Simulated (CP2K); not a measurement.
**C2H7NSi (SMILES NC1C[SiH2]1): B3LYP/6-31G(d) (spherical functions)**

Aim: the energy change on altering one bond length of C2H7NSi at B3LYP/6-31G* (spherical functions), from 2 runs. 

Program for the calculation: CP2K 2026.2.

3 further runs of the same task are left out: 2 that didn't finish, 1 set aside as unsound or not needed.

## Step 1: The molecule

The species is C2H7NSi (11 atoms), meant as a singlet with charge 0. SMILES: `NC1C[SiH2]1`. Geometry: relaxed at PBE0-D4/def2-TZVP. This is one conformer, not always the lowest.

Bond lengths: N1–C2 1.437 Å, C2–C3 1.539 Å, C2–Si4 1.862 Å, C3–Si4 1.848 Å, N1–H5 1.011 Å, N1–H6 1.014 Å, C2–H7 1.094 Å, C3–H8 1.085 Å, C3–H9 1.086 Å, Si4–H10 1.479 Å, Si4–H11 1.476 Å. Some angles: N1–C2–C3 114.5°, N1–C2–Si4 118.4°, C3–C2–Si4 65.0°, C2–C3–Si4 65.9°, C2–Si4–C3 49.0°, N1–C2–H7 118.0°, C3–C2–H7 113.0°, Si4–C2–H7 116.4°, C2–N1–H5 111.6°, C2–N1–H6 111.3°.

## Step 2: The energy at B3LYP/6-31G(d) (spherical functions)

molecule.xyz

```xyz
11

N     -1.337200     0.826100    -0.314200
C      0.048100     0.587400    -0.015100
C      0.296100    -0.519700     1.025200
Si     0.845000    -0.955900    -0.685100
H     -1.450400     1.288300    -1.206000
H     -1.774000     1.401500     0.397500
H      0.701400     1.454200     0.118600
H      1.025100    -0.311700     1.801300
H     -0.607900    -0.997000     1.390600
H      2.288700    -0.939900    -1.005500
H      0.030300    -1.890100    -1.486800
```

run.inp

```
&FORCE_EVAL
  METHOD QUICKSTEP
  &DFT
    BASIS_SET_FILE_NAME ./6_31gs.basis
    POTENTIAL_FILE_NAME POTENTIAL
    &QS
      METHOD GAPW
      EPS_DEFAULT 1.0E-10
    &END QS
    &MGRID
      CUTOFF 280
      REL_CUTOFF 50
      NGRIDS 4
    &END MGRID
    &POISSON
      PERIODIC NONE
      POISSON_SOLVER MULTIPOLE
    &END POISSON
    &SCF
      SCF_GUESS ATOMIC
      EPS_SCF 1.0E-07
      MAX_SCF 80
      ADDED_MOS 3
      &DIAGONALIZATION
        ALGORITHM STANDARD
      &END DIAGONALIZATION
      &MIXING
        METHOD DIRECT_P_MIXING
        ALPHA 0.4
      &END MIXING
    &END SCF
    &XC
      &XC_FUNCTIONAL
        &HYB_GGA_XC_B3LYP
        &END HYB_GGA_XC_B3LYP
      &END XC_FUNCTIONAL
      &HF
        FRACTION 0.2
        &SCREENING
          EPS_SCHWARZ 1.0E-10
        &END SCREENING
        &MEMORY
          MAX_MEMORY 1050
        &END MEMORY
      &END HF
    &END XC
    &PRINT
      &MOMENTS
        PERIODIC F
        REFERENCE COM
        MAX_MOMENT 1
      &END MOMENTS
      &MO ON
        ENERGIES T
        OCCUPATION_NUMBERS T
        NDIGITS 6
        &EACH
          QS_SCF 0
        &END EACH
        ADD_LAST NUMERIC
      &END MO
      &LOWDIN ON
      &END LOWDIN
      &HIRSHFELD OFF
      &END HIRSHFELD
      &MO_MOLDEN ON
        NDIGITS 8
      &END MO_MOLDEN
    &END PRINT
  &END DFT
  &SUBSYS
    &CELL
      ABC 11.1 10.3 10.3
      PERIODIC NONE
    &END CELL
    &TOPOLOGY
      COORD_FILE_NAME molecule.xyz
      COORD_FILE_FORMAT XYZ
      &CENTER_COORDINATES
      &END CENTER_COORDINATES
    &END TOPOLOGY
    &KIND N
      BASIS_SET 6-31Gs
      POTENTIAL ALL
      LEBEDEV_GRID 194
      RADIAL_GRID 100
    &END KIND
    &KIND C
      BASIS_SET 6-31Gs
      POTENTIAL ALL
      LEBEDEV_GRID 194
      RADIAL_GRID 100
    &END KIND
    &KIND Si
      BASIS_SET 6-31Gs
      POTENTIAL ALL
      LEBEDEV_GRID 194
      RADIAL_GRID 100
    &END KIND
    &KIND H
      BASIS_SET 6-31Gs
      POTENTIAL ALL
      LEBEDEV_GRID 194
      RADIAL_GRID 100
    &END KIND
  &END SUBSYS
&END FORCE_EVAL

&GLOBAL
  PROJECT_NAME run
  RUN_TYPE ENERGY
  PRINT_LEVEL MEDIUM
&END GLOBAL
```

Launch:

```bash
$ OMP_NUM_THREADS=1 cp2k.psmp -i run.inp -o run.out
```

Standard output:

```text
CP2K| version string:                                       CP2K version 2026.2
[...]
 GLOBAL| Method name                                                        CP2K
[...]
 GLOBAL| Run type                                                         ENERGY
[...]
 DFT| Spin restricted Kohn-Sham (RKS) calculation                            RKS
 DFT| Multiplicity                                                             1
[...]
 DFT| Charge                                                                   0
[...]
 FUNCTIONAL| HYB_GGA_XC_B3LYP:
[...]
 QS| Method:                                                                GAPW
[...]
 QS| Density cutoff [a.u.]:                                                140.0
[...]
 QS| Relative density cutoff [a.u.]:                                        25.0
[...]
                             - Atoms:                                         11
[...]
                             - Spherical basis functions:                     74
[...]
 Number of electrons:                                                         40
[...]
     1 P_Mix/Diag. 0.40E+00    4.5     0.48187979      -425.3909592021 -4.25E+02
[...]
    14 DIIS/Diag.  0.22E-06    1.4     0.00000010      -424.6047894513 -5.68E-13
  *** SCF run converged in    14 steps ***
[...]
  Overlap energy of the core charge distribution:               0.00000334426911
  Self energy of the core charge distribution:               -241.55879493810028
  Core Hamiltonian energy:                                   -180.11639352853300
  Hartree energy:                                              78.19231039222585
  Exchange-correlation energy:                                -11.94836175254714
  Hartree-Fock Exchange energy:                                -7.97167766547642
[...]
                     Mulliken Population Analysis
 #  Atom  Element  Kind  Atomic population                           Net charge
       1     N        1          7.709677                             -0.709677
       2     C        2          6.109329                             -0.109329
       3     C        2          6.455216                             -0.455216
       4     Si       3         13.701798                              0.298202
       5     H        4          0.694478                              0.305522
       6     H        4          0.701356                              0.298644
       7     H        4          0.862268                              0.137732
       8     H        4          0.834893                              0.165107
       9     H        4          0.820709                              0.179291
      10     H        4          1.061358                             -0.061358
      11     H        4          1.048918                             -0.048918
 # Total charge                             40.000000                 -0.000000
[...]
  Dipole moment [Debye]
    X=  0.9193380E-01 Y=  0.1422832E+01 Z=  0.1507906E+00  Total=      1.4337501
 ENERGY| Total FORCE_EVAL ( QS ) energy [hartree]           -424.604789451307909
[...]
```

Run time: 25 s. Hardware: 1 thread of Arm Neoverse V2, shared host; peak memory 0.68 GiB.

## Step 3: The distorted shape, same level

job.inp

```
&GLOBAL
  PROJECT job
  RUN_TYPE ENERGY
  PRINT_LEVEL MEDIUM
&END GLOBAL

&FORCE_EVAL
  METHOD QS
  &DFT
    BASIS_SET_FILE_NAME ./6_31gs.basis
    POTENTIAL_FILE_NAME POTENTIAL
    &QS
      METHOD GAPW
      EPS_DEFAULT 1.0E-10
    &END QS
    &MGRID
      CUTOFF 280
      REL_CUTOFF 50
      NGRIDS 4
    &END MGRID
    &POISSON
      PERIODIC NONE
      POISSON_SOLVER MULTIPOLE
    &END POISSON
    &SCF
      SCF_GUESS ATOMIC
      EPS_SCF 1.0E-07
      MAX_SCF 100
      ADDED_MOS 5
      &DIAGONALIZATION
        ALGORITHM STANDARD
      &END DIAGONALIZATION
      &MIXING
        METHOD DIRECT_P_MIXING
        ALPHA 0.4
      &END MIXING
    &END SCF
    &XC
      &XC_FUNCTIONAL
        &HYB_GGA_XC_B3LYP
        &END HYB_GGA_XC_B3LYP
      &END XC_FUNCTIONAL
      &HF
        FRACTION 0.2
        &SCREENING
          EPS_SCHWARZ 1.0E-10
        &END SCREENING
        &MEMORY
          MAX_MEMORY 1050
        &END MEMORY
      &END HF
    &END XC
    &PRINT
      &MOMENTS
        PERIODIC F
        REFERENCE COM
        MAX_MOMENT 1
      &END MOMENTS
      &MO ON
        ENERGIES T
        OCCUPATION_NUMBERS T
        NDIGITS 6
        &EACH
          QS_SCF 0
        &END EACH
        ADD_LAST NUMERIC
      &END MO
      &LOWDIN ON
      &END LOWDIN
      &HIRSHFELD OFF
      &END HIRSHFELD
    &END PRINT
  &END DFT
  &SUBSYS
    &CELL
      ABC 11.1 10.6 10.3
      PERIODIC NONE
    &END CELL
    &COORD
      N     -1.533181     0.566071    -0.354308
      C     -0.147881     0.327371    -0.055208
      C      0.100119    -0.779729     0.985092
      Si     0.649019    -1.215929    -0.725208
      H     -1.646381     1.028271    -1.246108
      H     -1.969981     1.141471     0.357392
      H      0.701400     1.454200     0.118600
      H      0.829119    -0.571729     1.761192
      H     -0.803881    -1.257029     1.350492
      H      2.092719    -1.199929    -1.045608
      H     -0.165681    -2.150129    -1.526908
    &END COORD
    &TOPOLOGY
      &CENTER_COORDINATES
      &END CENTER_COORDINATES
    &END TOPOLOGY
    &KIND N
      BASIS_SET 6-31Gs
      POTENTIAL ALL
      LEBEDEV_GRID 194
      RADIAL_GRID 100
    &END KIND
    &KIND C
      BASIS_SET 6-31Gs
      POTENTIAL ALL
      LEBEDEV_GRID 194
      RADIAL_GRID 100
    &END KIND
    &KIND Si
      BASIS_SET 6-31Gs
      POTENTIAL ALL
      LEBEDEV_GRID 194
      RADIAL_GRID 100
    &END KIND
    &KIND H
      BASIS_SET 6-31Gs
      POTENTIAL ALL
      LEBEDEV_GRID 194
      RADIAL_GRID 100
    &END KIND
  &END SUBSYS
&END FORCE_EVAL
```

Launch:

```bash
$ OMP_NUM_THREADS=1 cp2k.psmp -i job.inp -o job.out
```

Standard output, shortened:

```text
CP2K| version string:                                       CP2K version 2026.2
[...]
 GLOBAL| Method name                                                        CP2K
[...]
 GLOBAL| Run type                                                         ENERGY
[...]
 DFT| Spin restricted Kohn-Sham (RKS) calculation                            RKS
 DFT| Multiplicity                                                             1
[...]
 DFT| Charge                                                                   0
[...]
 FUNCTIONAL| HYB_GGA_XC_B3LYP:
[...]
 QS| Method:                                                                GAPW
[...]
 QS| Density cutoff [a.u.]:                                                140.0
[...]
 QS| Relative density cutoff [a.u.]:                                        25.0
[...]
                             - Atoms:                                         11
[...]
                             - Spherical basis functions:                     74
[...]
 Number of electrons:                                                         40
[...]
     1 P_Mix/Diag. 0.40E+00    4.5     0.48156032      -425.2680784953 -4.25E+02
[...]
    16 DIIS/Diag.  0.28E-07    1.5     0.00000002      -424.5721077450 -1.08E-12
  *** SCF run converged in    16 steps ***
[...]
  Overlap energy of the core charge distribution:               0.00000254533200
  Self energy of the core charge distribution:               -241.55879493810028
  Core Hamiltonian energy:                                   -180.35331309594960
  Hartree energy:                                              78.39853067458915
  Exchange-correlation energy:                                -11.87842606658163
  Hartree-Fock Exchange energy:                                -7.95039084861752
[...]
                     Mulliken Population Analysis
 #  Atom  Element  Kind  Atomic population                           Net charge
       1     N        1          7.697466                             -0.697466
       2     C        2          6.057904                             -0.057904
       3     C        2          6.449818                             -0.449818
       4     Si       3         13.688126                              0.311874
[...]
  Dipole moment [Debye]
    X= -0.3110582E+00 Y=  0.9380081E+00 Z=  0.6351733E-01  Total=      0.9902782
 ENERGY| Total FORCE_EVAL ( QS ) energy [hartree]           -424.572107745043638
[...]
```

It took 29 s on 1 thread of Arm Neoverse V2, shared host; peak memory 0.68 GiB.

## Step 4: Outcome

Level: B3LYP/6-31G* (spherical functions).

| quantity | value |
| --- | --- |
| first shape: total energy | -424.60479 Eh |
| first shape: dipole moment | 1.43 D |
| first shape: HOMO energy | -5.86 eV |
| first shape: LUMO energy | 0.61 eV |
| first shape: HOMO–LUMO gap | 6.47 eV |
| distorted shape: total energy | -424.57211 Eh |
| distorted shape: dipole moment | 0.99 D |
| distorted shape: HOMO energy | -5.90 eV |
| distorted shape: LUMO energy | 0.41 eV |
| distorted shape: HOMO–LUMO gap | 6.31 eV |
| energy change with the C2–H7 bond stretched from 1.094 to 1.422 Å | 0.889 eV |

With the C2–H7 bond stretched from 1.094 to 1.422 Å the energy rises by 0.89 eV (85.8 kJ/mol). The first shape isn't relaxed at this level, so the change isn't measured from a minimum.
